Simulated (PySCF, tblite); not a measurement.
**C₂H₅F₃SeSi: geometry, infrared bands and NMR shifts**

Aim: predict the infrared bands and NMR shifts of C₂H₅F₃SeSi (`F[SiH2][Se]CC(F)F`).

The runs use tblite 0.8.0 and PySCF 2.14.0, with density-fitted response routines of our own; the level of theory stands in each step. All values are computed, except where a source is named. Atoms count from 0, in the outputs and in this text.

## (1) The starting structure

12 atoms, charge 0, multiplicity 1; geometry from: force field or distance geometry start.

Bonds of the start (Å): F0–Si1 1.69, Si1–Se2 2.27, Se2–C3 1.93, C3–C4 1.51, C4–F5 1.38, C4–F6 1.37, Si1–H7 1.47, Si1–H8 1.50, C3–H9 1.13, C3–H10 1.12, C4–H11 1.11.

## (2) Geometry optimisation with GFN2-xTB

Job settings and geometry (Å):

```
{"job": {"kind": "relax", "xc": "GFN2-xTB", "basis": "xTB"}, "charge": 0, "multiplicity": 1}
F      3.563500     0.703400    -0.331500
Si     2.028700     0.242300     0.202700
Se     0.712500    -0.508300    -1.481700
C     -1.136800    -0.465300    -0.926400
C     -1.360200     0.037300     0.478900
F     -0.886300     1.336100     0.524500
F     -0.690000    -0.676500     1.441900
H      1.398700     1.415900     0.833700
H      2.098800    -0.867100     1.207400
H     -1.574800    -1.507200    -1.020000
H     -1.700800     0.201300    -1.622800
H     -2.452100     0.087300     0.667300
```

Started as:

```sh
> OMP_NUM_THREADS=1 python probes_run.py task.json out
```

One launch serves the whole session: the jobs run in the order shown.

Standard output:

```text
step      E/eV     max force
  0    -707.64911    2.100
  1    -707.83116    1.431
  2    -707.93856    0.996
  3    -707.96430    0.666
  4    -708.01229    0.497
  5    -708.03161    0.366
  6    -708.04691    0.283
  7    -708.05574    0.259
  8    -708.06427    0.300
  9    -708.06931    0.238
 10    -708.07279    0.139
 11    -708.07525    0.159
 12    -708.07801    0.196
 13    -708.08112    0.230
 14    -708.08388    0.155
 15    -708.08588    0.142
 16    -708.08759    0.137
 17    -708.08940    0.118
 18    -708.09112    0.130
 19    -708.09251    0.107
 20    -708.09368    0.116
 21    -708.09491    0.147
 22    -708.09625    0.121
 23    -708.09728    0.098
 24    -708.09784    0.062
 25    -708.09826    0.075
 26    -708.09877    0.085
 27    -708.09946    0.109
 28    -708.10035    0.116
 29    -708.10139    0.106
 30    -708.10257    0.114
 31    -708.10380    0.096
 32    -708.10492    0.093
 33    -708.10573    0.069
 34    -708.10626    0.069
 35    -708.10681    0.072
 36    -708.10775    0.109
 37    -708.10919    0.157
 38    -708.11092    0.151
 39    -708.11241    0.110
 40    -708.11341    0.098
 41    -708.11437    0.114
 42    -708.11574    0.112
 43    -708.11727    0.117
 44    -708.11851    0.132
 45    -708.11982    0.167
 46    -708.12117    0.128
 47    -708.12427    0.107
 48    -708.12586    0.113
 49    -708.12823    0.138
 50    -708.13008    0.126
 51    -708.13179    0.184
 52    -708.13416    0.125
 53    -708.13557    0.087
 54    -708.13682    0.087
 55    -708.13750    0.091
 56    -708.13934    0.105
 57    -708.14090    0.116
 58    -708.14239    0.093
 59    -708.14337    0.082
 60    -708.14416    0.104
 61    -708.14504    0.091
 62    -708.14627    0.099
 63    -708.14807    0.110
 64    -708.14961    0.093
 65    -708.15107    0.100
 66    -708.15217    0.108
 67    -708.15293    0.068
 68    -708.15343    0.067
 69    -708.15385    0.070
 70    -708.15428    0.064
 71    -708.15469    0.044
 72    -708.15497    0.046
 73    -708.15519    0.039
 74    -708.15535    0.032
 75    -708.15551    0.039
 76    -708.15572    0.050
 77    -708.15604    0.058
 78    -708.15649    0.071
 79    -708.15699    0.073
 80    -708.15736    0.043
 81    -708.15764    0.036
 82    -708.15785    0.043
 83    -708.15801    0.035
 84    -708.15814    0.031
 85    -708.15828    0.033
 86    -708.15840    0.026
 87    -708.15851    0.022
 88    -708.15859    0.020
 89    -708.15866    0.025
 90    -708.15874    0.023
 91    -708.15883    0.021
 92    -708.15891    0.020
 93    -708.15896    0.017
 94    -708.15900    0.017
 95    -708.15906    0.015
 96    -708.15911    0.013
 97    -708.15914    0.010
```

Along the way: (not every step is listed)

| step | energy from step 0 (eV) | largest force (eV/Å) |
| --- | --- | --- |
| 0 | 0.0000 | 2.1001 |
| 1 | -0.1821 | 1.4306 |
| 2 | -0.2895 | 0.9959 |
| 3 | -0.3152 | 0.6660 |
| 4 | -0.3632 | 0.4975 |
| 5 | -0.3825 | 0.3662 |
| 6 | -0.3978 | 0.2831 |
| 7 | -0.4066 | 0.2592 |
| 8 | -0.4152 | 0.3001 |
| 16 | -0.4385 | 0.1370 |
| 24 | -0.4487 | 0.0622 |
| 32 | -0.4558 | 0.0928 |
| 40 | -0.4643 | 0.0985 |
| 48 | -0.4768 | 0.1132 |
| 56 | -0.4902 | 0.1049 |
| 64 | -0.5005 | 0.0935 |
| 72 | -0.5059 | 0.0462 |
| 80 | -0.5083 | 0.0434 |
| 88 | -0.5095 | 0.0205 |
| 92 | -0.5098 | 0.0203 |
| 93 | -0.5099 | 0.0166 |
| 94 | -0.5099 | 0.0173 |
| 95 | -0.5100 | 0.0150 |
| 96 | -0.5100 | 0.0131 |
| 97 | -0.5100 | 0.0098 |

Close pairs (by a distance rule), those that changed most:

| bond | before (Å) | after (Å) | change (Å) |
| --- | --- | --- | --- |
| F0–Si1 | 1.689 | 1.604 | -0.086 |
| Se2–C3 | 1.931 | 1.979 | +0.048 |
| Si1–H8 | 1.498 | 1.452 | -0.046 |
| C3–H9 | 1.134 | 1.090 | -0.044 |
| C4–F5 | 1.383 | 1.349 | -0.034 |
| C3–H10 | 1.117 | 1.090 | -0.027 |
| Si1–H7 | 1.474 | 1.449 | -0.025 |
| C4–F6 | 1.373 | 1.360 | -0.013 |

The next job starts from the end point, and lists it.

## (3) Harmonic vibrations with GFN2-xTB

Job settings and geometry (Å):

```
{"job": {"kind": "ir", "xc": "GFN2-xTB", "basis": "xTB"}, "charge": 0, "multiplicity": 1}
F      3.440162     0.338473    -0.374067
Si     1.968402     0.143621     0.231942
Se     0.629265     0.315189    -1.601632
C     -1.022537    -0.475651    -0.851008
C     -1.484002     0.204124     0.418422
F     -1.386749     1.547245     0.330889
F     -0.702193    -0.157059     1.471580
H      1.789185     1.234867     1.168030
H      1.936084    -1.207461     0.762962
H     -0.857331    -1.533815    -0.646378
H     -1.784726    -0.366232    -1.622355
H     -2.524363    -0.043986     0.685589
```

Standard output:

```text
mode    cm-1     km/mol
  1      24.0      3.56
  2      82.6      4.27
  3      88.5      3.67
  4     105.2      3.77
  5     138.9      8.65
  6     173.2      1.91
  7     341.7      0.37
  8     381.5     46.08
  9     458.4     16.77
 10     473.2     72.97
 11     501.2      0.22
 12     582.0     36.10
 13     671.4     17.63
 14     708.0    409.87
 15     734.7    237.26
 16     802.8      0.29
 17     832.2    223.09
 18     928.2     30.16
 19     980.2    141.01
 20    1114.2     70.77
 21    1137.3     39.23
 22    1198.1      9.52
 23    1267.0     40.44
 24    1271.0     22.83
 25    1402.5      7.39
 26    2342.3    223.94
 27    2374.8    180.49
 28    2878.7     39.08
 29    2981.1      4.19
 30    2996.5      2.10
```

The strongest bands and the atoms that carry them (share of the mass-weighted mode):

| cm⁻¹ | km/mol | atoms |
| --- | --- | --- |
| 473 | 73.0 | H7 44 %, H8 39 %, Si1 13 % |
| 708 | 409.9 | H7 50 %, H8 42 % |
| 735 | 237.3 | H8 49 %, H7 47 % |
| 832 | 223.1 | F0 59 %, Si1 40 % |
| 980 | 141.0 | C4 39 %, H9 25 %, F6 15 %, F5 11 % |
| 1114 | 70.8 | C4 47 %, H11 20 %, F5 16 % |
| 2342 | 223.9 | H8 96 % |
| 2375 | 180.5 | H7 96 % |

## (4) Shielding tensors: PBE0/pcSseg-1

Settings changed since step 3:

```diff
@@ -1,2 +1,2 @@
-{"job": {"kind": "ir", "xc": "GFN2-xTB", "basis": "xTB"}, "charge": 0, "multiplicity": 1}
+{"job": {"kind": "nmr", "xc": "PBE0", "basis": "pcSseg-1"}, "charge": 0, "multiplicity": 1}
 F      3.440162     0.338473    -0.374067
```

With the program's defaults for keys left out, this is: GIAO PBE0/pcSseg-1 NMR shielding, non-relativistic, gas phase.

Standard output:

```text
coarse grid: 52368 points
cycle   1  E = -3068.6684266248  dE = -2.674e-01  |g| = 1.045e+00  |ddm| = 3.216e+00
cycle   2  E = -3068.5427260213  dE =  1.257e-01  |g| = 1.305e+00  |ddm| = 1.322e+00
cycle   3  E = -3068.7863898921  dE = -2.437e-01  |g| = 1.964e-01  |ddm| = 8.913e-01
cycle   4  E = -3068.7912474855  dE = -4.858e-03  |g| = 4.910e-02  |ddm| = 1.299e-01
cycle   5  E = -3068.7915576950  dE = -3.102e-04  |g| = 1.456e-02  |ddm| = 4.323e-02
cycle   6  E = -3068.7916091687  dE = -5.147e-05  |g| = 2.102e-03  |ddm| = 1.433e-02
cycle   7  E = -3068.7916100746  dE = -9.059e-07  |g| = 7.734e-04  |ddm| = 2.426e-03
final grid: 109088 points
cycle   8  E = -3068.7915897972  dE = -1.287e-08  |g| = 9.568e-04  |ddm| = 1.976e-03
cycle   9  E = -3068.7915896511  dE =  1.461e-07  |g| = 1.312e-03  |ddm| = 1.560e-03
cycle  10  E = -3068.7915899776  dE = -3.265e-07  |g| = 1.230e-04  |ddm| = 9.046e-04
cycle  11  E = -3068.7915899803  dE = -2.648e-09  |g| = 8.801e-06  |ddm| = 1.107e-04
cycle  12  E = -3068.7915899803  dE = -1.501e-11  |g| = 4.999e-06  |ddm| = 1.385e-05
converged SCF energy = -3068.7915899803

GIAO shielding tensors (ppm)
atom      isotropic    diamagn.    paramagn.     s11        s22        s33       span
  0 F      375.412     464.002     -88.590    349.980    362.414    413.842     63.861
  1 Si     334.747     875.741    -540.994    296.714    326.224    381.302     84.588
  2 Se    2019.274    3000.448    -981.174   1764.480   1787.779   2505.563    741.083
  3 C      151.582     251.134     -99.553    127.613    150.888    176.244     48.631
  4 C       69.052     236.471    -167.419     48.717     69.570     88.869     40.152
  5 F      296.888     474.712    -177.824    204.502    313.466    372.695    168.193
  6 F      301.972     475.580    -173.608    194.265    331.697    379.954    185.689
  7 H       25.743      28.608      -2.865     21.013     25.407     30.810      9.797
  8 H       25.854      28.965      -3.112     21.744     24.651     31.165      9.422
  9 H       28.681      30.424      -1.742     22.649     26.930     36.466     13.817
 10 H       28.965      29.381      -0.416     22.814     26.834     37.249     14.435
 11 H       25.361      26.566      -1.205     22.354     23.024     30.705      8.351
```

Wall time 59 s (1 thread of Arm Neoverse N1, shared host); peak memory 0.77 GiB.

Shifts follow as δ = σ(reference) − σ, with reference shieldings (ppm) from runs at the same level and on the same kind of geometry: ¹H TMS 31.72, ¹³C TMS 186.9, ²⁹Si TMS 349.2, ¹⁹F CFCl3 170.9, ⁷⁷Se Me2Se 1758. The references are single molecules in the gas phase, so shifts against H2O, NH3, PH3, H3PO4 or CFCl3 are not on the usual liquid scales and can be off by tens of ppm. Atoms listed in one row are averaged.

| atoms | environment | σ (ppm) | δ (ppm) |
| --- | --- | --- | --- |
| C4 | sp3 CH bonded to 2 F | 69.1 | 117.9 |
| C3 | sp3 CH2 bonded to Se | 151.6 | 35.3 |
| H11 | hydrogen on an sp3 CH bonded to 2 F | 25.36 | 6.36 |
| H7, H8 | hydrogen on a silicon bonded to F, Se | 25.80 | 5.92 |
| H9, H10 | hydrogen on an sp3 CH2 bonded to Se | 28.82 | 2.89 |
| F5, F6 | fluorine of a CF2 group | 299.4 | -128.5 |
| F0 | fluorine bonded to Si | 375.4 | -204.5 |
| Si1 | silicon bonded to F, Se, 2 H | 334.7 | 14.4 |
| Se2 | selenium bonded to C, Si | 2019 | -261 |

Charges from the same density, by scheme (e):

| atoms | Mulliken | IAO | Hirshfeld | ESP fit |
| --- | --- | --- | --- | --- |
| F0 | -0.42 | -0.54 | -0.21 | -0.25 |
| Si1 | 0.92 | 0.97 | 0.36 | 0.48 |
| Se2 | -0.34 | -0.10 | -0.04 | -0.12 |
| C3 | -0.34 | -0.41 | -0.10 | -0.63 |
| C4 | 0.50 | 0.44 | 0.15 | 0.56 |
| F5, F6 | -0.29 | -0.30 | -0.09 | -0.24 |

Mayer bond orders: F0–Si1 0.92, Si1–Se2 0.91, Se2–C3 1.02, C3–C4 0.98, C4–F5 0.98, C4–F6 0.92.

Orbitals, density, ELF and potential are computed afterwards from the orbital file.

Frontier orbitals at PBE0/pcSseg-1, with the share of their density that lies nearest to each atom:

| orbital | energy (eV) | lies on |
| --- | --- | --- |
| HOMO | -6.95 | Se2 82 % |
| LUMO | -0.60 | Se2 32 %; Si1 16 %; C3 15 % |

ELF in a plane through or near 3 of the atoms.

Ten even steps from ' ' (0.00) to '@' (1.00):
```
                                                        
                                                        
                                                        
              --##%%##::                                
            ..@@@@@@@@##                                
            ::@@@@@@@@%%          ..                    
            ..@@@@@@@@%%        ::--....::..            
              ##@@@@@@##      ..++++==++**++            
        ..::::::====++==..    ::==--==**##++            
      ..==####==..--  ++==..  --**==------..            
      ::**%%++##....::%%**----++####--                  
      ::**%%**%%--::%%%%++==####--****==..              
      ..==%%%%**::--##++::..##%%==@@@@@@%%              
        ::==**::  ::##++::::******@@@@@@@@              
          ....    --%%%%####**::--%%@@@@%%              
                  ++%%@@%%%%**....++@@@@++              
                  ++##%%%%%%++..    ....                
                  ::++####**--                          
                    ..::--::..                          
                                                        
```
The map spans 12.0 Å across and 8.0 Å up, centred on the molecule. Atoms in the plane (x, y in Å): F0 (-3.4, -0.5), H7 (-2.0, 1.4), H10 (1.9, -1.4).

On the surface of density 0.002 e/bohr³ the electrostatic potential runs from -1.09 V near F0 to 1.65 V near H11.

## (5) What came out

```
                                                                 quantity                 value
                                strongest single infrared mode (GFN2-xTB)  708 cm⁻¹, 410 km/mol
                                             zero-point energy (GFN2-xTB)         42.8 kcal/mol
                                   ¹³C shifts against TMS (PBE0/pcSseg-1)       117.9, 35.3 ppm
   ¹H shifts against TMS (PBE0/pcSseg-1, means over atoms taken as alike)  6.36, 5.92, 2.89 ppm
¹⁹F shifts against CFCl3 (PBE0/pcSseg-1, means over atoms taken as alike)    -128.5, -204.5 ppm
                                  ²⁹Si shifts against TMS (PBE0/pcSseg-1)              14.4 ppm
                                ⁷⁷Se shifts against Me2Se (PBE0/pcSseg-1)              -261 ppm
                                    surface potential, least and greatest    -1.09 V and 1.65 V
```

In words: Over 97 steps the energy fell by 0.510 eV; of the close pairs, F0–Si1 changed most, 1.689 to 1.604 Å. All 30 modes are real, so the xTB geometry is a minimum. The strongest single mode, at 708 cm⁻¹, moves mainly H7 and H8. Unscaled tight-binding wavenumbers are off by several per cent, some by more. Its intensities can rank the bands wrongly. H11 (hydrogen on an sp3 CH bonded to 2 F) lies farthest downfield among hydrogen, at 6.36 ppm; its carbon carries F, hence the downfield position. At PBE0/pcSseg-1: The widest tensor belongs to Se2: span 741 ppm, with a paramagnetic part of -981 ppm. At PBE0/pcSseg-1, counted by nearest atom on the grid, the HOMO lies on Se2 82 %, the LUMO on Se2 32 %; Si1 16 %. Spin-orbit coupling is left out, which matters for shieldings and couplings at and beside the heavy atoms.
